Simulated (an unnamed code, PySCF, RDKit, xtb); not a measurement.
# CHBSn: a search for the lowest isomer, part 2 of 2

Only the formula CHBSn is given. Aim: find the structure of lowest free energy at 400 K, then its properties.

xtb, the unnamed code and PySCF; isolated molecules. Earlier steps stand in the parts before.

## 13. Frequencies after a tight-binding relaxation (GFN2-xTB)

start.xyz reads:

```xyz
4
c799
C      0.000000     0.000000    -0.493595
B      0.000000     0.000000     0.877478
Sn     0.000000     0.000000    -2.449803
H      0.000000     0.000000     2.065920
```

The run is started by

```
xtb start.xyz --gfn 2 --ohess tight
```

The program printed, cut to the lines that bear on the results:

```text
* xtb version 6.7.1
[...]
          :  # basis functions                  19          :
[...]
          :  # electrons                        12          :
[...]
          :  Hamiltonian                  GFN2-xTB          :
[...]
          :  net charge                          0          :
          :  unpaired electrons                  0          :
[...]
   *** convergence criteria satisfied after 24 iterations ***
[...]
   *** GEOMETRY OPTIMIZATION CONVERGED AFTER 5 ITERATIONS ***
[...]
   *** convergence criteria satisfied after 3 iterations ***
[...]
         ::                     SUMMARY                     ::
         :::::::::::::::::::::::::::::::::::::::::::::::::::::
         :: total energy              -5.898211129244 Eh    ::
         :: gradient norm              0.000022363612 Eh/a0 ::
         :: HOMO-LUMO gap              2.295350899257 eV    ::
         ::.................................................::
         :: SCC energy                -5.977046635038 Eh    ::
         :: -> isotropic ES            0.021356169839 Eh    ::
         :: -> anisotropic ES          0.007935177206 Eh    ::
         :: -> anisotropic XC         -0.003254631312 Eh    ::
         :: -> dispersion             -0.002224723514 Eh    ::
         :: repulsion energy           0.078835505794 Eh    ::
         :: add. restraining           0.000000000000 Eh    ::
         :: total charge               0.000000000000 e     ::
         :::::::::::::::::::::::::::::::::::::::::::::::::::::
[...]
         6        2.0000           -0.3350326              -9.1167 (HOMO)
         7                         -0.2506801              -6.8214 (LUMO)
[...]
     #   Z          covCN         q      C6AA      α(0)
     1   6 C        1.801    -0.250    38.726    10.057
     2   5 B        1.857     0.183    38.397    13.051
     3  50 Sn       0.899     0.151   513.553    49.748
     4   1 H        0.945    -0.084     5.017     3.502
[...]
molecular dipole:
                 x           y           z       tot (Debye)
 q only:       -0.000      -0.000      -0.492
   full:       -0.000      -0.000      -1.408       3.580
molecular quadrupole (traceless):
[...]
          | TOTAL ENERGY               -5.898211129242 Eh   |
          | TOTAL ENTHALPY             -5.878076555843 Eh   |
          | TOTAL FREE ENERGY          -5.908607974421 Eh   |
          | GRADIENT NORM               0.000022146526 Eh/α |
[...]
```

## 14. Electronic excitations (TD-B3LYP/def2-SVPD)

An in-house driver calls PySCF's response routines at TD-B3LYP/def2-SVPD; it has no typed input.

The program printed:

```text
coarse grid: 20864 points
cycle   1  E = -275.1215505268  dE = -2.016e+01  |g| = 2.943e+00  |ddm| = 1.412e+01
cycle   2  E = -208.6586375059  dE =  6.646e+01  |g| = 8.901e+00  |ddm| = 2.663e+01
cycle   3  E = -277.3326834734  dE = -6.867e+01  |g| = 1.256e+00  |ddm| = 2.695e+01
cycle   4  E = -276.3407984008  dE =  9.919e-01  |g| = 1.813e+00  |ddm| = 4.334e+00
cycle   5  E = -277.6651925982  dE = -1.324e+00  |g| = 5.501e-01  |ddm| = 2.494e+00
cycle   6  E = -277.7569178674  dE = -9.173e-02  |g| = 3.156e-01  |ddm| = 1.239e+00
cycle   7  E = -277.8016845579  dE = -4.477e-02  |g| = 4.776e-02  |ddm| = 5.233e-01
cycle   8  E = -277.8025218170  dE = -8.373e-04  |g| = 1.582e-02  |ddm| = 7.486e-02
cycle   9  E = -277.8026068098  dE = -8.499e-05  |g| = 5.239e-03  |ddm| = 1.293e-02
cycle  10  E = -277.8026201735  dE = -1.336e-05  |g| = 6.311e-04  |ddm| = 1.089e-02
cycle  11  E = -277.8026203326  dE = -1.591e-07  |g| = 2.557e-05  |ddm| = 1.535e-03
final grid: 41832 points
cycle  12  E = -277.8026283961  dE =  5.809e-11  |g| = 5.243e-05  |ddm| = 1.454e-03
cycle  13  E = -277.8026283872  dE =  8.912e-09  |g| = 1.487e-04  |ddm| = 3.394e-04
cycle  14  E = -277.8026283973  dE = -1.008e-08  |g| = 1.845e-05  |ddm| = 2.227e-04
cycle  15  E = -277.8026283974  dE = -1.074e-10  |g| = 9.532e-07  |ddm| = 1.976e-05
converged SCF energy = -277.8026283974

Static polarisability (au): isotropic 77.476, principal 54.683 54.683 123.063

Singlet excitations
state   eV       nm        f      main configurations
  1   2.5060    494.7   0.00000   H-1->L+1 0.43, H->L 0.43
  2   2.6631    465.6   0.00000   H->L+1 0.39, H-1->L 0.39, H-1->L+1 0.11
  3   2.6631    465.6   0.00000   H->L 0.39, H-1->L+1 0.39, H->L+1 0.11
  4   3.9824    311.3   0.03755   H-2->L 0.96
  5   3.9824    311.3   0.03755   H-2->L+1 0.96
  6   4.6380    267.3   0.51387   H->L+1 0.40, H-1->L 0.40
  7   5.9966    206.8   0.12313   H-1->L+2 0.51, H->L+2 0.42
  8   5.9966    206.8   0.12313   H->L+2 0.51, H-1->L+2 0.42

Triplet excitations (Tamm-Dancoff, eV): 2.0266 2.2117 2.2117
```

The roots found:

```
excited state  energy (eV)  strength
            1        2.506    0.0000
            2        2.663    0.0000
            3        2.663    0.0000
            4        3.982    0.0376
            5        3.982    0.0376
            6        4.638    0.5139
            7        5.997    0.1231
            8        5.997    0.1231
```

## 15. The cation at the same geometry (PBE0/def2-TZVPD)

input.yaml reads:

```yaml
crystal:
  periodic: [false, false, false]
  atoms:
    - symbol: C
      position_ang: [0.000000, 0.000000, -0.493595]
    - symbol: B
      position_ang: [0.000000, 0.000000, 0.877478]
    - symbol: Sn
      position_ang: [0.000000, 0.000000, -2.449803]
    - symbol: H
      position_ang: [0.000000, 0.000000, 2.065920]
basis:
  gaussian:
    orbitals: def2-TZVPD
total_charge: 1
magnetization:
  spin_polarized: true
  initial_magnetization: 1
hamiltonian:
  xc: pbe0
```

The run is started by

```
dft run input.yaml --threads 1 --pin off --max-ram 2610MiB --events-out events.jsonl --progress --plain --runs-dir runs
```

The program printed:

```text
Warning: RAYON_NUM_THREADS=1 ignored (pool sized by the plan → 1); use --threads N
Functional definition: PBE0
  name "PBE0"
  parameter a = 0.25
  parameter kappa = 0.804
  parameter beta = 0.06672455060314922
  exchange = (1 - a)*pbe_x(kappa = kappa, mu = beta*pi^2/3) + a*exact_x
  correlation = pbe_c(beta = beta)
878 factors; their error is unknown
mean field evaluation 1: about -7519.5310 eV, gradient 7.1e1 eV
mean field evaluation 2: about -7355.6484 eV, gradient 1.4e2 eV
mean field evaluation 4: about -7540.6319 eV, gradient 3.1e1 eV
mean field evaluation 8: about -7548.4538 eV, gradient 2.0e-1 eV
mean field evaluation 16: about -7548.5324 eV, gradient 3.7e-4 eV
mean field evaluation 32: about -7547.2714 eV, gradient 1.2e0 eV
mean field -7548.53240453 eV, -277.4034492876 hartree, gradient 1.2e-5 eV, S^2 0.754090; 3 other end points of the search recorded, 0 dependent functions left out
reference -7548.53243438 eV, -277.4034503842 hartree; 17, 16 occupied and 122, 123 virtual orbitals, 878 factors
Total energy: -7548.53243438 eV, -277.4034503842 hartree
```

Wall time 13 s (1 thread of Intel Xeon Platinum 8259CL at 2.50GHz (Skylake/Cascade Lake), shared host).

Difference from the parent: 8.38 eV.

## 16. The anion at the same geometry (PBE0/def2-TZVPD)

input.yaml reads:

```yaml
crystal:
  periodic: [false, false, false]
  atoms:
    - {symbol: C, position_ang: [0.000000, 0.000000, -0.493595]}
    - {symbol: B, position_ang: [0.000000, 0.000000, 0.877478]}
    - {symbol: Sn, position_ang: [0.000000, 0.000000, -2.449803]}
    - {symbol: H, position_ang: [0.000000, 0.000000, 2.065920]}
basis:
  gaussian:
    orbitals: def2-TZVPD
total_charge: -1
magnetization:
  spin_polarized: true
  initial_magnetization: 1
hamiltonian:
  xc: {name: PBE0}
scf:
  lower_state_search: "off"
```

The run is started by

```
dft run input.yaml --threads 1 --pin off --max-ram 2610MiB --events-out events.jsonl --progress --plain --runs-dir runs
```

The program printed, cut to the lines that bear on the results:

```text
Warning: RAYON_NUM_THREADS=1 ignored (pool sized by the plan → 1); use --threads N
Functional definition: PBE0
  name "PBE0"
[...]
878 factors; their error is unknown
[...]
mean field -7557.80401729 eV, -277.7441747717 hartree, gradient 6.4e-6 eV, S^2 0.764519; 0 other end points of the search recorded, 0 dependent functions left out
reference -7557.80404506 eV, -277.7441757924 hartree; 18, 17 occupied and 121, 122 virtual orbitals, 878 factors
Total energy: -7557.80404506 eV, -277.7441757924 hartree
Checks for a lower state left out: stability, starts, cluster_reference, orbital_swaps, neighbouring_geometries, increment
```

Wall time 4.5 s (1 thread of Intel Xeon Platinum 8259CL at 2.50GHz (Skylake/Cascade Lake), shared host).

Parent less the species with the added electron: 0.89 eV.

## 17. The triplet at the same geometry (PBE0/def2-TZVPD)

Edit input.yaml of step 16 so:

```diff
@@ -10,9 +10,7 @@
     orbitals: def2-TZVPD
-total_charge: -1
+total_charge: 0
 magnetization:
   spin_polarized: true
-  initial_magnetization: 1
+  initial_magnetization: 2
 hamiltonian:
-  xc: {name: PBE0}
-scf:
-  lower_state_search: "off"
+  xc: pbe0
```

The run is started by

```
dft run input.yaml --threads 1 --pin off --max-ram 2610MiB --events-out events.jsonl --progress --plain --runs-dir runs
```

The program printed:

```text
Warning: RAYON_NUM_THREADS=1 ignored (pool sized by the plan → 1); use --threads N
Functional definition: PBE0
  name "PBE0"
  parameter a = 0.25
  parameter kappa = 0.804
  parameter beta = 0.06672455060314922
  exchange = (1 - a)*pbe_x(kappa = kappa, mu = beta*pi^2/3) + a*exact_x
  correlation = pbe_c(beta = beta)
878 factors; their error is unknown
mean field evaluation 1: about -7535.9193 eV, gradient 5.4e1 eV
mean field evaluation 2: about -7384.8924 eV, gradient 1.3e2 eV
mean field evaluation 4: about -7551.4818 eV, gradient 2.1e1 eV
mean field evaluation 8: about -7554.8491 eV, gradient 2.3e-1 eV
mean field evaluation 16: about -7554.9276 eV, gradient 3.7e-4 eV
mean field evaluation 32: about -7553.8443 eV, gradient 1.0e-3 eV
mean field evaluation 64: about -7554.9276 eV, gradient 1.5e-5 eV
mean field -7554.92758898 eV, -277.6384679812 hartree, gradient 1.5e-5 eV, S^2 2.007367; 7 other end points of the search recorded, 0 dependent functions left out
reference -7554.92761967 eV, -277.6384691091 hartree; 18, 16 occupied and 121, 123 virtual orbitals, 878 factors
Total energy: -7554.92761967 eV, -277.6384691091 hartree
```

Wall time 23 s (1 thread of Intel Xeon Platinum 8259CL at 2.50GHz (Skylake/Cascade Lake), shared host).

It lies 1.99 eV above the singlet.

## 18. Stability of the closed-shell solution (PBE0/def2-SVP)

input.py reads:

```python
from pyscf import gto, dft

mol = gto.M(
    atom=[
    ('C', (0.000000, 0.000000, -0.493595)),
    ('B', (0.000000, 0.000000, 0.877478)),
    ('Sn', (0.000000, 0.000000, -2.449803)),
    ('H', (0.000000, 0.000000, 2.065920)),
],
    charge=0,
    basis='def2-svp',
    verbose=3,
    max_memory=1860,
    ecp={'Sn': 'def2-svp'},
)

mf = dft.RKS(mol, xc='pbe0')
mf = mf.density_fit(auxbasis='def2-universal-jkfit')
mf.max_cycle = 100
mf.grids.level = 3
mf.kernel()
if not mf.converged:
    mf = mf.newton().run(mf.mo_coeff, mf.mo_occ)

e_tot = mf.e_tot
print('E(%s) = %.9f' % ('PBE0', e_tot))
mo_i, mo_e, stable_i, stable_e = mf.stability(internal=True, external=True, return_status=True)
print('stable: internal', stable_i, 'external', stable_e)
```

The run is started by

```
OMP_NUM_THREADS=1 python input.py
```

The program printed:

```text
converged SCF energy = -277.635049976862
E(PBE0) = -277.635049977
<class 'pyscf.df.df_jk.DFRKS'> wavefunction is stable in the internal stability analysis
<class 'pyscf.df.df_jk.DFRKS'> wavefunction is stable in the real -> complex stability analysis
<class 'pyscf.df.df_jk.DFRKS'> wavefunction is stable in the RHF/RKS -> UHF/UKS stability analysis
stable: internal True external True
```

## 19. What came out

This closing draws on all 2 parts.

| quantity | value |
| --- | --- |
| lowest structure found | B=[C]=[Sn], singlet, C∞v |
| next finalist | [B]1[CH][Sn]1 ‡, singlet, 7.7 kcal/mol higher in G |
| share at equilibrium, among the finalists | 100.0 % |
| funnel | 13 starts, 5 minima at GFN2-xTB, 6 screening runs, 3 relaxed, 3 ranked |
| harmonic wavenumbers, lowest and highest (PBE0-D3(BJ)/def2-SVP) | 103 and 2820 cm⁻¹ |
| rotational constants, same geometry | 0.1071 cm⁻¹ |
| dipole moment (PBE0/def2-TZVPD) | 1.76 D |
| HOMO energy (PBE0/def2-TZVPD) | -6.62 eV |
| LUMO energy (PBE0/def2-TZVPD) | -2.53 eV |
| HOMO–LUMO gap (PBE0/def2-TZVPD) | 4.09 eV |
| lowest excitation (TD-B3LYP/def2-SVPD) | 2.51 eV (f = 0.000) |
| lowest triplet excitation, same level, Tamm-Dancoff | 2.03 eV |
| vertical ionisation energy | 8.38 eV |
| vertical electron affinity | 0.89 eV |
| vertical triplet less singlet | +1.99 eV |

The lowest structure found is `B=[C]=[Sn]`. Among the finalists first place is clear (7.7 kcal/mol); structures outside the list aren't covered. r2SCAN-D4/def2-SVP, PBE0-D3(BJ)/def2-SVP, HF/def2-TZVPP and MP2/def2-TZVPP already put its bonding pattern lowest among the structures in one piece. Spin-orbit coupling, which matters for elements this heavy, is left out. Lowest found is not proven lowest: the search is finite, and each finalist counts with one conformer. The lowest isomer need not be the one that is made and kept in a bottle, which depends on barriers.

‡ marks the bonded skeleton alone, with all bonds drawn single: no Lewis structure was assigned that passes a check against the bond lengths.
